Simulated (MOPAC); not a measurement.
**MNDO run of Si2NH5F (SMILES N[Si](F)[SiH3])**

Aim: the adiabatic ionisation energy of Si2NH5F at MNDO, from 2 runs. 

Program for the calculation: MOPAC 23.2.5.

11 further runs of the same task are left out: 11 set aside as unsound or not needed.

**1. The molecule**

The species is Si2NH5F (9 atoms), meant as a doublet with charge 0. As SMILES, `N[Si](F)[SiH3]`. All atoms were displaced at random from a relaxed shape. The run starts from this shape.

Bond lengths: N1–Si2 1.708 Å, Si2–F3 1.607 Å, Si2–Si4 2.343 Å, N1–H5 1.009 Å, N1–H6 0.987 Å, Si4–H7 1.481 Å, Si4–H8 1.471 Å, Si4–H9 1.478 Å. Some angles: N1–Si2–F3 112.4°, N1–Si2–Si4 109.3°, F3–Si2–Si4 108.8°, Si2–N1–H5 122.1°, Si2–N1–H6 124.3°, Si2–Si4–H7 109.4°, Si2–Si4–H8 112.4°, Si2–Si4–H9 107.4°, H5–N1–H6 111.9°, H7–Si4–H8 108.8°.

**2. A structure relaxation at MNDO**

Input file input.mop:

```
DISP UHF PRECISE BONDS CYCLES=300 DOUBLET GNORM=0.05 MNDO AUX(PRECISION=9) THREADS=1
FH5NSi2

N     -0.957218     1.375829    -0.686956
Si    -0.838818    -0.323741    -0.569457
F     -0.491385    -1.013569    -1.979158
Si     0.834336    -0.879817     0.973897
H     -1.731216     1.829447    -1.149414
H     -0.206372     1.997017    -0.531397
H      1.147326    -2.322671     0.862728
H      2.069810    -0.109912     0.763737
H      0.309246    -0.581072     2.322729
```

The run is started by

```console
$ mopac input.mop
```

input.out:

```text
MOPAC v23.2.5
MNDO CALCULATION RESULTS

 *  MNDO       - The MNDO Hamiltonian to be used
 *  DOUBLET    - SPIN STATE DEFINED AS A DOUBLET
 *  UHF        - UNRESTRICTED HARTREE-FOCK CALCULATION
 *  PRECISE    - TIGHTER CRITERIA TO BE USED
 *  THREADS=1  - MULTI-THREADING NOT USED
 *  CYCLES=    - DO A MAXIMUM OF 300 STEPS
 *  GNORM      - EXIT WHEN GRADIENT NORM DROPS BELOW 0.050
 *  AUX        - OUTPUT AUXILIARY INFORMATION
 *  DISP       - PRINT DISPERSION AND HYDROGEN BOND ENERGIES
 *  BONDS      - FINAL BOND-ORDER MATRIX TO BE PRINTED
DISP UHF PRECISE BONDS CYCLES=300 DOUBLET GNORM=0.05 MNDO AUX(PRECISION=9) THREADS=1
 FH5NSi2

   ATOM   CHEMICAL          X               Y               Z
  NUMBER   SYMBOL      (ANGSTROMS)     (ANGSTROMS)     (ANGSTROMS)

     1       N         -0.95721800  *   1.37582900  *  -0.68695600  *
     2      Si         -0.83881800  *  -0.32374100  *  -0.56945700  *
     3       F         -0.49138500  *  -1.01356900  *  -1.97915800  *
     4      Si          0.83433600  *  -0.87981700  *   0.97389700  *
     5       H         -1.73121600  *   1.82944700  *  -1.14941400  *
     6       H         -0.20637200  *   1.99701700  *  -0.53139700  *
     7       H          1.14732600  *  -2.32267100  *   0.86272800  *
     8       H          2.06981000  *  -0.10991200  *   0.76373700  *
     9       H          0.30924600  *  -0.58107200  *   2.32272900  *

          CARTESIAN COORDINATES

    NO.       ATOM           X           Y           Z

     1         N         -0.9572      1.3758     -0.6870
     2        Si         -0.8388     -0.3237     -0.5695
     3         F         -0.4914     -1.0136     -1.9792
     4        Si          0.8343     -0.8798      0.9739
     5         H         -1.7312      1.8294     -1.1494
     6         H         -0.2064      1.9970     -0.5314
     7         H          1.1473     -2.3227      0.8627
     8         H          2.0698     -0.1099      0.7637
     9         H          0.3092     -0.5811      2.3227

           Empirical Formula: H5 N Si2 F  =     9 atoms

      MOLECULAR POINT GROUP   :   C1

 DOUBLET STATE CALCULATION

          UHF CALCULATION, NO. OF ALPHA ELECTRONS =   13
                           NO. OF BETA  ELECTRONS =   12

          Geometry optimization using EF

          DIAGONAL MATRIX USED AS START HESSIAN

 CYCLE:     1 TIME:   0.004 TIME LEFT:  2.00D  GRAD.:    97.264 HEAT: -58.80737
 CYCLE:     2 TIME:   0.004 TIME LEFT:  2.00D  GRAD.:   130.087 HEAT: -64.41514
 CYCLE:     3 TIME:   0.004 TIME LEFT:  2.00D  GRAD.:   129.513 HEAT: -65.21167
 CYCLE:     4 TIME:   0.004 TIME LEFT:  2.00D  GRAD.:    64.892 HEAT: -69.47647
 CYCLE:     5 TIME:   0.008 TIME LEFT:  2.00D  GRAD.:    48.414 HEAT: -70.76592
 CYCLE:     6 TIME:   0.004 TIME LEFT:  2.00D  GRAD.:    37.974 HEAT: -71.47219
 CYCLE:     7 TIME:   0.004 TIME LEFT:  2.00D  GRAD.:    42.286 HEAT: -72.15550
 CYCLE:     8 TIME:   0.000 TIME LEFT:  2.00D  GRAD.:    29.713 HEAT: -73.29175
 CYCLE:     9 TIME:   0.004 TIME LEFT:  2.00D  GRAD.:    20.106 HEAT: -74.30378
 CYCLE:    10 TIME:   0.004 TIME LEFT:  2.00D  GRAD.:    14.808 HEAT: -74.69537
 CYCLE:    11 TIME:   0.004 TIME LEFT:  2.00D  GRAD.:     9.446 HEAT: -74.94429
 CYCLE:    12 TIME:   0.000 TIME LEFT:  2.00D  GRAD.:     8.969 HEAT: -75.06669
 CYCLE:    13 TIME:   0.004 TIME LEFT:  2.00D  GRAD.:     6.194 HEAT: -75.17215
 CYCLE:    14 TIME:   0.004 TIME LEFT:  2.00D  GRAD.:     5.282 HEAT: -75.24309
 CYCLE:    15 TIME:   0.000 TIME LEFT:  2.00D  GRAD.:     5.749 HEAT: -75.30408
 CYCLE:    16 TIME:   0.004 TIME LEFT:  2.00D  GRAD.:     7.613 HEAT: -75.41517
 CYCLE:    17 TIME:   0.004 TIME LEFT:  2.00D  GRAD.:     8.489 HEAT: -75.55412
 CYCLE:    18 TIME:   0.004 TIME LEFT:  2.00D  GRAD.:    10.658 HEAT: -75.70495
 CYCLE:    19 TIME:   0.000 TIME LEFT:  2.00D  GRAD.:     4.958 HEAT: -75.78214
 CYCLE:    20 TIME:   0.004 TIME LEFT:  2.00D  GRAD.:     5.680 HEAT: -75.85743
 CYCLE:    21 TIME:   0.004 TIME LEFT:  2.00D  GRAD.:     6.708 HEAT: -75.92395
 CYCLE:    22 TIME:   0.004 TIME LEFT:  2.00D  GRAD.:    11.335 HEAT: -76.02793
 CYCLE:    23 TIME:   0.004 TIME LEFT:  2.00D  GRAD.:     9.762 HEAT: -76.09648
 CYCLE:    24 TIME:   0.004 TIME LEFT:  2.00D  GRAD.:     7.311 HEAT: -76.14087
 CYCLE:    25 TIME:   0.000 TIME LEFT:  2.00D  GRAD.:     3.528 HEAT: -76.18060
 CYCLE:    26 TIME:   0.004 TIME LEFT:  2.00D  GRAD.:     4.320 HEAT: -76.20929
 CYCLE:    27 TIME:   0.004 TIME LEFT:  2.00D  GRAD.:     4.373 HEAT: -76.24450
 CYCLE:    28 TIME:   0.000 TIME LEFT:  2.00D  GRAD.:     3.876 HEAT: -76.26842
 CYCLE:    29 TIME:   0.004 TIME LEFT:  2.00D  GRAD.:     2.944 HEAT: -76.28403
 CYCLE:    30 TIME:   0.004 TIME LEFT:  2.00D  GRAD.:     3.449 HEAT: -76.30364
 CYCLE:    31 TIME:   0.000 TIME LEFT:  2.00D  GRAD.:     3.893 HEAT: -76.32471
 CYCLE:    32 TIME:   0.004 TIME LEFT:  2.00D  GRAD.:     4.116 HEAT: -76.34249
 CYCLE:    33 TIME:   0.004 TIME LEFT:  2.00D  GRAD.:     2.158 HEAT: -76.35424
 CYCLE:    34 TIME:   0.004 TIME LEFT:  2.00D  GRAD.:     2.038 HEAT: -76.36207
 CYCLE:    35 TIME:   0.000 TIME LEFT:  2.00D  GRAD.:     1.727 HEAT: -76.36687
 CYCLE:    36 TIME:   0.004 TIME LEFT:  2.00D  GRAD.:     1.215 HEAT: -76.37072
 CYCLE:    37 TIME:   0.004 TIME LEFT:  2.00D  GRAD.:     0.634 HEAT: -76.37262
 CYCLE:    38 TIME:   0.000 TIME LEFT:  2.00D  GRAD.:     0.442 HEAT: -76.37325
 CYCLE:    39 TIME:   0.004 TIME LEFT:  2.00D  GRAD.:     0.537 HEAT: -76.37361
 CYCLE:    40 TIME:   0.000 TIME LEFT:  2.00D  GRAD.:     0.745 HEAT: -76.37419
 CYCLE:    41 TIME:   0.004 TIME LEFT:  2.00D  GRAD.:     1.279 HEAT: -76.37570
 CYCLE:    42 TIME:   0.004 TIME LEFT:  2.00D  GRAD.:     1.416 HEAT: -76.37856
 CYCLE:    43 TIME:   0.000 TIME LEFT:  2.00D  GRAD.:     1.727 HEAT: -76.38105
 CYCLE:    44 TIME:   0.004 TIME LEFT:  2.00D  GRAD.:     1.191 HEAT: -76.38382
 CYCLE:    45 TIME:   0.004 TIME LEFT:  2.00D  GRAD.:     0.694 HEAT: -76.38513
 CYCLE:    46 TIME:   0.000 TIME LEFT:  2.00D  GRAD.:     0.575 HEAT: -76.38736
 CYCLE:    47 TIME:   0.004 TIME LEFT:  2.00D  GRAD.:     1.230 HEAT: -76.39058
 CYCLE:    48 TIME:   0.004 TIME LEFT:  2.00D  GRAD.:     0.713 HEAT: -76.39215
 CYCLE:    49 TIME:   0.004 TIME LEFT:  2.00D  GRAD.:     0.637 HEAT: -76.39346
 CYCLE:    50 TIME:   0.000 TIME LEFT:  2.00D  GRAD.:     0.412 HEAT: -76.39370
 CYCLE:    51 TIME:   0.004 TIME LEFT:  2.00D  GRAD.:     0.313 HEAT: -76.39387
 CYCLE:    52 TIME:   0.000 TIME LEFT:  2.00D  GRAD.:     0.373 HEAT: -76.39418
 CYCLE:    53 TIME:   0.004 TIME LEFT:  2.00D  GRAD.:     0.362 HEAT: -76.39451
 CYCLE:    54 TIME:   0.004 TIME LEFT:  2.00D  GRAD.:     0.619 HEAT: -76.39524
 CYCLE:    55 TIME:   0.000 TIME LEFT:  2.00D  GRAD.:     0.687 HEAT: -76.39561
 CYCLE:    56 TIME:   0.004 TIME LEFT:  2.00D  GRAD.:     1.937 HEAT: -76.39873
 CYCLE:    57 TIME:   0.004 TIME LEFT:  2.00D  GRAD.:     2.099 HEAT: -76.40207
 CYCLE:    58 TIME:   0.008 TIME LEFT:  2.00D  GRAD.:     3.320 HEAT: -76.41737
 CYCLE:    59 TIME:   0.004 TIME LEFT:  2.00D  GRAD.:     2.491 HEAT: -76.43431
 CYCLE:    60 TIME:   0.000 TIME LEFT:  2.00D  GRAD.:     3.801 HEAT: -76.44298
 CYCLE:    61 TIME:   0.008 TIME LEFT:  2.00D  GRAD.:     2.435 HEAT: -76.45278
 CYCLE:    62 TIME:   0.004 TIME LEFT:  2.00D  GRAD.:     1.439 HEAT: -76.46232
 CYCLE:    63 TIME:   0.004 TIME LEFT:  2.00D  GRAD.:     3.471 HEAT: -76.46778
 CYCLE:    64 TIME:   0.000 TIME LEFT:  2.00D  GRAD.:     1.843 HEAT: -76.47449
 CYCLE:    65 TIME:   0.004 TIME LEFT:  2.00D  GRAD.:     1.382 HEAT: -76.48399
 CYCLE:    66 TIME:   0.004 TIME LEFT:  2.00D  GRAD.:     1.417 HEAT: -76.49531
 CYCLE:    67 TIME:   0.000 TIME LEFT:  2.00D  GRAD.:     2.389 HEAT: -76.50454
 CYCLE:    68 TIME:   0.004 TIME LEFT:  2.00D  GRAD.:     3.921 HEAT: -76.49691
 CYCLE:    69 TIME:   0.004 TIME LEFT:  2.00D  GRAD.:     1.162 HEAT: -76.51293
 CYCLE:    70 TIME:   0.004 TIME LEFT:  2.00D  GRAD.:     1.451 HEAT: -76.51525
 CYCLE:    71 TIME:   0.000 TIME LEFT:  2.00D  GRAD.:     1.253 HEAT: -76.51906
 CYCLE:    72 TIME:   0.004 TIME LEFT:  2.00D  GRAD.:     0.799 HEAT: -76.52122
 CYCLE:    73 TIME:   0.004 TIME LEFT:  2.00D  GRAD.:     2.068 HEAT: -76.52044
 CYCLE:    74 TIME:   0.000 TIME LEFT:  2.00D  GRAD.:     0.434 HEAT: -76.52259
 CYCLE:    75 TIME:   0.004 TIME LEFT:  2.00D  GRAD.:     0.354 HEAT: -76.52306
 CYCLE:    76 TIME:   0.004 TIME LEFT:  2.00D  GRAD.:     0.642 HEAT: -76.52348
 CYCLE:    77 TIME:   0.004 TIME LEFT:  2.00D  GRAD.:     0.512 HEAT: -76.52380
 CYCLE:    78 TIME:   0.000 TIME LEFT:  2.00D  GRAD.:     0.210 HEAT: -76.52419
 CYCLE:    79 TIME:   0.004 TIME LEFT:  2.00D  GRAD.:     0.311 HEAT: -76.52417
 CYCLE:    80 TIME:   0.000 TIME LEFT:  2.00D  GRAD.:     0.099 HEAT: -76.52429
 CYCLE:    81 TIME:   0.004 TIME LEFT:  2.00D  GRAD.:     0.047 HEAT: -76.52429

     GRADIENT =  0.04731 IS LESS THAN CUTOFF =  0.05000

 -------------------------------------------------------------------------------
 DISP UHF PRECISE BONDS CYCLES=300 DOUBLET GNORM=0.05 MNDO AUX(PRECISION=9) THREADS=1
 FH5NSi2

     GEOMETRY OPTIMISED USING EIGENVECTOR FOLLOWING (EF).
     SCF FIELD WAS ACHIEVED

                              MNDO CALCULATION

          FINAL HEAT OF FORMATION =        -76.52429 KCAL/MOL =    -320.17764 KJ/MOL

          TOTAL ENERGY            =     -21543.05213 KCAL/MOL = ELECTRONIC ENERGY + CORE-CORE REPULSION
          ENERGY OF ATOMS         =      21466.52784 KCAL/MOL
                              SUM =        -76.52429 KCAL/MOL
          DISPERSION ENERGY       =          0.00000 KCAL/MOL
                              SUM =        -76.52429 KCAL/MOL = FINAL HEAT OF FORMATION

          TOTAL ENERGY            =       -934.19516 EV
          ELECTRONIC ENERGY       =      -2317.02380 EV
          CORE-CORE REPULSION     =       1382.82864 EV
          COSMO AREA              =        130.02 SQUARE ANGSTROMS
          COSMO VOLUME            =        122.47 CUBIC ANGSTROMS

          GRADIENT NORM           =          0.04731          =       0.01577 PER ATOM
          IONIZATION POTENTIAL    =          7.159375 EV
          ALPHA SOMO LUMO (EV)    =         -7.159  0.336
          BETA  SOMO LUMO (EV)    =        -10.384  0.095
          NO. OF ALPHA ELECTRONS  =         13
          NO. OF BETA  ELECTRONS  =         12
          MOLECULAR WEIGHT        =         94.2156         POINT GROUP:  C1

          MOLECULAR DIMENSIONS (Angstroms)

            Atom       Atom       Distance
            H     7    H     5     5.23738
            F     3    H     8     3.79729
            H     9    H     6     2.52616

          SCF CALCULATIONS        =         89

          WALL-CLOCK TIME         =      0.254 SECONDS
          COMPUTATION TIME        =      0.252 SECONDS

   ATOM   CHEMICAL          X               Y               Z
  NUMBER   SYMBOL      (ANGSTROMS)     (ANGSTROMS)     (ANGSTROMS)

     1       N         -0.96282994  *   1.37491064  *  -0.72075967  *
     2      Si         -0.23713031  *  -0.17795570  *  -0.72064344  *
     3       F         -1.03125777  *  -1.05523513  *  -1.77946875  *
     4      Si          0.78822775  *  -0.92158570  *   1.01274703  *
     5       H         -1.68936573  *   1.55442527  *  -1.37490785  *
     6       H         -0.35574172  *   2.16042747  *  -0.69291000  *
     7       H          1.58232237  *  -1.98824947  *   0.66854568  *
     8       H          1.58719094  *   0.05857971  *   1.54907548  *
     9       H         -0.10355330  *  -1.33713207  *   1.97062164  *

                             CARTESIAN COORDINATES

   1    N       -0.962829944     1.374910636    -0.720759674
   2   Si       -0.237130308    -0.177955696    -0.720643438
   3    F       -1.031257772    -1.055235125    -1.779468748
   4   Si        0.788227747    -0.921585696     1.012747032
   5    H       -1.689365731     1.554425268    -1.374907850
   6    H       -0.355741723     2.160427474    -0.692910000
   7    H        1.582322373    -1.988249475     0.668545676
   8    H        1.587190939     0.058579708     1.549075482
   9    H       -0.103553301    -1.337132072     1.970621645

           Empirical Formula: H5 N Si2 F  =     9 atoms

      MOLECULAR POINT GROUP   :   C1

          ALPHA EIGENVALUES
 -43.13838 -32.61485 -22.48891 -17.07516 -16.19518 -15.70808 -15.09033 -14.58332
 -12.47771 -12.44211 -11.53632 -10.87371  -7.15938   0.33565   1.89252   1.91193
   2.42039   2.97634   3.67267   5.74629   6.46766

           BETA EIGENVALUES
 -42.93035 -32.47430 -22.34098 -17.03258 -16.05619 -15.65559 -14.73554 -14.40639
 -12.46695 -12.45002 -11.11866 -10.38404   0.09529   0.59420   1.88176   1.92997
   2.75518   3.00698   4.11312   5.84947   6.52219

              NET ATOMIC CHARGES AND DIPOLE CONTRIBUTIONS

  ATOM NO.   TYPE          CHARGE      No. of ELECS.   s-Pop       p-Pop
    1          N          -0.558677        5.5587     1.56831     3.99036
    2         Si           0.466292        3.5337     1.17262     2.36109
    3          F          -0.443975        7.4440     1.86225     5.58173
    4         Si           1.392447        2.6076     1.03727     1.57028
    5          H           0.125489        0.8745     0.87451
    6          H           0.121886        0.8781     0.87811
    7          H          -0.368353        1.3684     1.36835
    8          H          -0.366833        1.3668     1.36683
    9          H          -0.368276        1.3683     1.36828
 DIPOLE           X         Y         Z       TOTAL
 POINT-CHG.     2.884    -0.020     2.256     3.662
 HYBRID        -1.364     0.690    -1.316     2.017
 SUM            1.520     0.670     0.940     1.909

          ATOMIC ORBITAL ELECTRON POPULATIONS

     Atom    s        px        py        pz
    1  N   1.56831   1.23180   1.14725   1.61132
    2 Si   1.17262   0.92288   0.61673   0.82147
    3  F   1.86225   1.88249   1.87479   1.82445
    4 Si   1.03727   0.52703   0.51950   0.52375
    5  H   0.87451
    6  H   0.87811
    7  H   1.36835
    8  H   1.36683
    9  H   1.36828

                    (SZ)    =    0.500000
                    (S**2)  =    0.755299

          ATOMIC ORBITAL SPIN POPULATIONS

    Atom   Total    s     px     py     pz
         Atomic
    1  N  0.0444  0.004  0.010 -0.009  0.040
    2 Si  0.9301  0.084  0.502  0.048  0.296
    3  F  0.0346  0.002  0.022 -0.004  0.014
    4 Si -0.0101  0.001  0.003 -0.001 -0.013
    5  H -0.0023 -0.002
    6  H  0.0073  0.007
    7  H -0.0046 -0.005
    8  H -0.0043 -0.004
    9  H  0.0048  0.005

          BONDING CONTRIBUTION OF EACH ALPHA M.O.

  0.3586  0.6489  0.7799  0.9579  0.7422  0.4872  0.0295  0.2890  0.8469  0.8542
  0.6978  0.1548  0.1551 -0.8224 -0.7513 -0.7428 -0.8683 -1.1042 -0.7885 -0.9702
 -0.9544

          BONDING CONTRIBUTION OF EACH BETA  M.O.

  0.3673  0.6619  0.8036  0.9691  0.7202  0.4880  0.2025  0.2819  0.8517  0.8494
  0.8548  0.2992 -0.4206 -0.8079 -0.7433 -0.7362 -0.8476 -1.1106 -0.7782 -0.9606
 -0.9442

            (VALENCIES)   BOND ORDERS

     1  N     (2.895)     6  H 0.980     5  H 0.978     2 Si 0.900     3  F 0.022     4 Si 0.014

     2 Si     (3.429)     1  N 0.900     3  F 0.819     4 Si 0.813     7  H 0.021     8  H 0.021     9  H 0.020
                          5  H 0.016     6  H 0.012

     3  F     (0.883)     2 Si 0.819     1  N 0.022     4 Si 0.011

     4 Si     (3.314)     8  H 0.836     7  H 0.834     9  H 0.833     2 Si 0.813     1  N 0.014     3  F 0.011

     5  H     (0.984)     1  N 0.978     2 Si 0.016

     6  H     (0.985)     1  N 0.980     2 Si 0.012

     7  H     (0.864)     4 Si 0.834     2 Si 0.021     8  H 0.013     9  H 0.013

     8  H     (0.865)     4 Si 0.836     2 Si 0.021     7  H 0.013     9  H 0.013

     9  H     (0.864)     4 Si 0.833     2 Si 0.020     7  H 0.013     8  H 0.013

 *                    *
 * JOB ENDED NORMALLY *
 *                    *

 TOTAL JOB TIME:             0.26 SECONDS

 == MOPAC DONE ==
```

Run time: 0.29 s. Hardware: 1 thread of Arm Neoverse N1, shared host.

The path in brief:

```csv
step,energy from the first frame kept (eV),largest force (eV/Å)
0,0.0000,2.1034
4,-0.5186,1.1725
8,-0.6720,0.4384
12,-0.7096,0.1352
16,-0.7262,0.1974
20,-0.7422,0.1840
24,-0.7534,0.0735
28,-0.7579,0.0656
32,-0.7609,0.0415
36,-0.7617,0.0144
40,-0.7618,0.0295
44,-0.7622,0.0156
48,-0.7626,0.0164
52,-0.7626,0.0088
56,-0.7630,0.0629
60,-0.7652,0.0600
64,-0.7665,0.0277
68,-0.7678,0.0248
72,-0.7681,0.0458
76,-0.7683,0.0104
80,-0.7683,0.0011
```

After the run. Bond lengths: N1–Si2 1.714 Å, Si2–F3 1.588 Å, Si2–Si4 2.147 Å, N1–H5 0.994 Å, N1–H6 0.993 Å, Si4–H7 1.374 Å, Si4–H8 1.374 Å, Si4–H9 1.373 Å. Some angles: N1–Si2–F3 106.8°, N1–Si2–Si4 121.1°, F3–Si2–Si4 125.9°, Si2–N1–H5 118.2°, Si2–N1–H6 117.2°, Si2–Si4–H7 110.0°, Si2–Si4–H8 110.2°, Si2–Si4–H9 111.0°, H5–N1–H6 108.8°, H7–Si4–H8 108.4°.

**3. The singlet cation: a structure relaxation at MNDO**

Input file run.mop:

```
CHARGE=1 CYCLES=300 GNORM=0.05 DISP MNDO AUX(PRECISION=9) THREADS=1
optimise of FH5NSi2

N -0.962830 1 1.374911 1 -0.720760 1
Si -0.237130 1 -0.177956 1 -0.720643 1
F -1.031258 1 -1.055235 1 -1.779469 1
Si 0.788228 1 -0.921586 1 1.012747 1
H -1.689366 1 1.554425 1 -1.374908 1
H -0.355742 1 2.160427 1 -0.692910 1
H 1.582322 1 -1.988249 1 0.668546 1
H 1.587191 1 0.058580 1 1.549075 1
H -0.103553 1 -1.337132 1 1.970622 1
```

The run is started by

```console
$ mopac run.mop
```

run.out, shortened:

```text
MOPAC v23.2.5
MNDO CALCULATION RESULTS
[...]
 *  GNORM      - EXIT WHEN GRADIENT NORM DROPS BELOW 0.050
[...]
           Empirical Formula: H5 N Si2 F  =     9 atoms
      MOLECULAR POINT GROUP   :   C1
[...]
 CYCLE:     1 TIME:   0.004 TIME LEFT:  2.00D  GRAD.:   124.143 HEAT:  81.92673
[...]
 CYCLE:    76 TIME:   0.000 TIME LEFT:  2.00D  GRAD.:     0.031 HEAT:  66.13342
[...]
     SCF FIELD WAS ACHIEVED
[...]
                              SUM =         66.13342 KCAL/MOL = FINAL HEAT OF FORMATION
          TOTAL ENERGY            =       -928.00893 EV
          ELECTRONIC ENERGY       =      -2308.57985 EV
          CORE-CORE REPULSION     =       1380.57092 EV
          COSMO AREA              =        131.12 SQUARE ANGSTROMS
          COSMO VOLUME            =        123.53 CUBIC ANGSTROMS
          GRADIENT NORM           =          0.03130          =       0.01043 PER ATOM
          IONIZATION POTENTIAL    =         16.244738 EV
          HOMO LUMO ENERGIES (EV) =        -16.245 -5.382
          NO. OF FILLED LEVELS    =         12
          MOLECULAR WEIGHT        =         94.2156         POINT GROUP:  Cs
[...]
              NET ATOMIC CHARGES AND DIPOLE CONTRIBUTIONS
  ATOM NO.   TYPE          CHARGE      No. of ELECS.   s-Pop       p-Pop
    1          N          -0.641069        5.6411     1.52495     4.11612
    2         Si           1.111790        2.8882     1.30207     1.58614
    3          F          -0.438386        7.4384     1.85857     5.57982
    4         Si           1.571995        2.4280     1.04825     1.37975
    5          H           0.198173        0.8018     0.80183
    6          H           0.194305        0.8057     0.80569
    7          H          -0.330350        1.3303     1.33035
    8          H          -0.335764        1.3358     1.33576
    9          H          -0.330694        1.3307     1.33069
 DIPOLE           X         Y         Z       TOTAL
 POINT-CHG.     3.414    -0.056     4.743     5.844
 HYBRID        -1.625     1.456    -2.068     3.006
 SUM            1.790     1.399     2.675     3.509
[...]
 * JOB ENDED NORMALLY *
[...]
```

Wall time 0.16 s (1 thread of Arm Neoverse N1, shared host).

Steps, from the record of the run:

```csv
step,energy from the first frame kept (eV),largest force (eV/Å)
0,0.0000,3.1430
4,-0.5545,1.3226
8,-0.6099,0.3938
12,-0.6694,0.2641
16,-0.6793,0.0777
20,-0.6830,0.0318
24,-0.6837,0.0067
28,-0.6837,0.0058
32,-0.6837,0.0029
36,-0.6837,0.0056
40,-0.6837,0.0046
44,-0.6837,0.0109
48,-0.6839,0.0137
52,-0.6838,0.0976
56,-0.6846,0.0066
60,-0.6847,0.0092
64,-0.6848,0.0150
68,-0.6849,0.0035
72,-0.6849,0.0032
75,-0.6849,0.0008
```

After the run. Bond lengths: N1–Si2 1.641 Å, Si2–F3 1.559 Å, Si2–Si4 2.329 Å, N1–H5 0.997 Å, N1–H6 0.993 Å, Si4–H7 1.355 Å, Si4–H8 1.356 Å, Si4–H9 1.355 Å. Some angles: N1–Si2–F3 105.5°, N1–Si2–Si4 127.6°, F3–Si2–Si4 126.9°, Si2–N1–H5 125.2°, Si2–N1–H6 125.2°, Si2–Si4–H7 102.9°, Si2–Si4–H8 102.8°, Si2–Si4–H9 102.8°, H5–N1–H6 109.6°, H7–Si4–H8 114.9°.

**4. Summary of results**

Level: MNDO.

| quantity | value |
| --- | --- |
| run 1, MNDO: total energy at the end | -34.33104 Eh |
| run 1, MNDO: dipole moment | 1.91 D |
| run 1, MNDO: HOMO energy (over α and β) | -7.16 eV |
| run 1, MNDO: LUMO energy (over α and β) | 0.10 eV |
| run 1, MNDO: heat of formation | -76.5 kcal/mol |
| run 1, MNDO: ⟨S²⟩ | 0.755 |
| singlet cation: total energy at the end | -34.10370 Eh |
| singlet cation: HOMO energy | -16.25 eV |
| singlet cation: LUMO energy | -5.38 eV |
| singlet cation: HOMO–LUMO gap | 10.86 eV |
| singlet cation: heat of formation | 66.1 kcal/mol |
| adiabatic ionisation energy (to the singlet cation, no zero-point term) | 6.186 eV |

In words: The adiabatic ionisation energy (to the singlet cation, no zero-point term) is 6.19 eV (143 kcal/mol). The optimisation (run 1, MNDO) took 80 steps and changed the energy by -0.768 eV. The optimisation (singlet cation) took 75 steps and changed the energy by -0.685 eV.
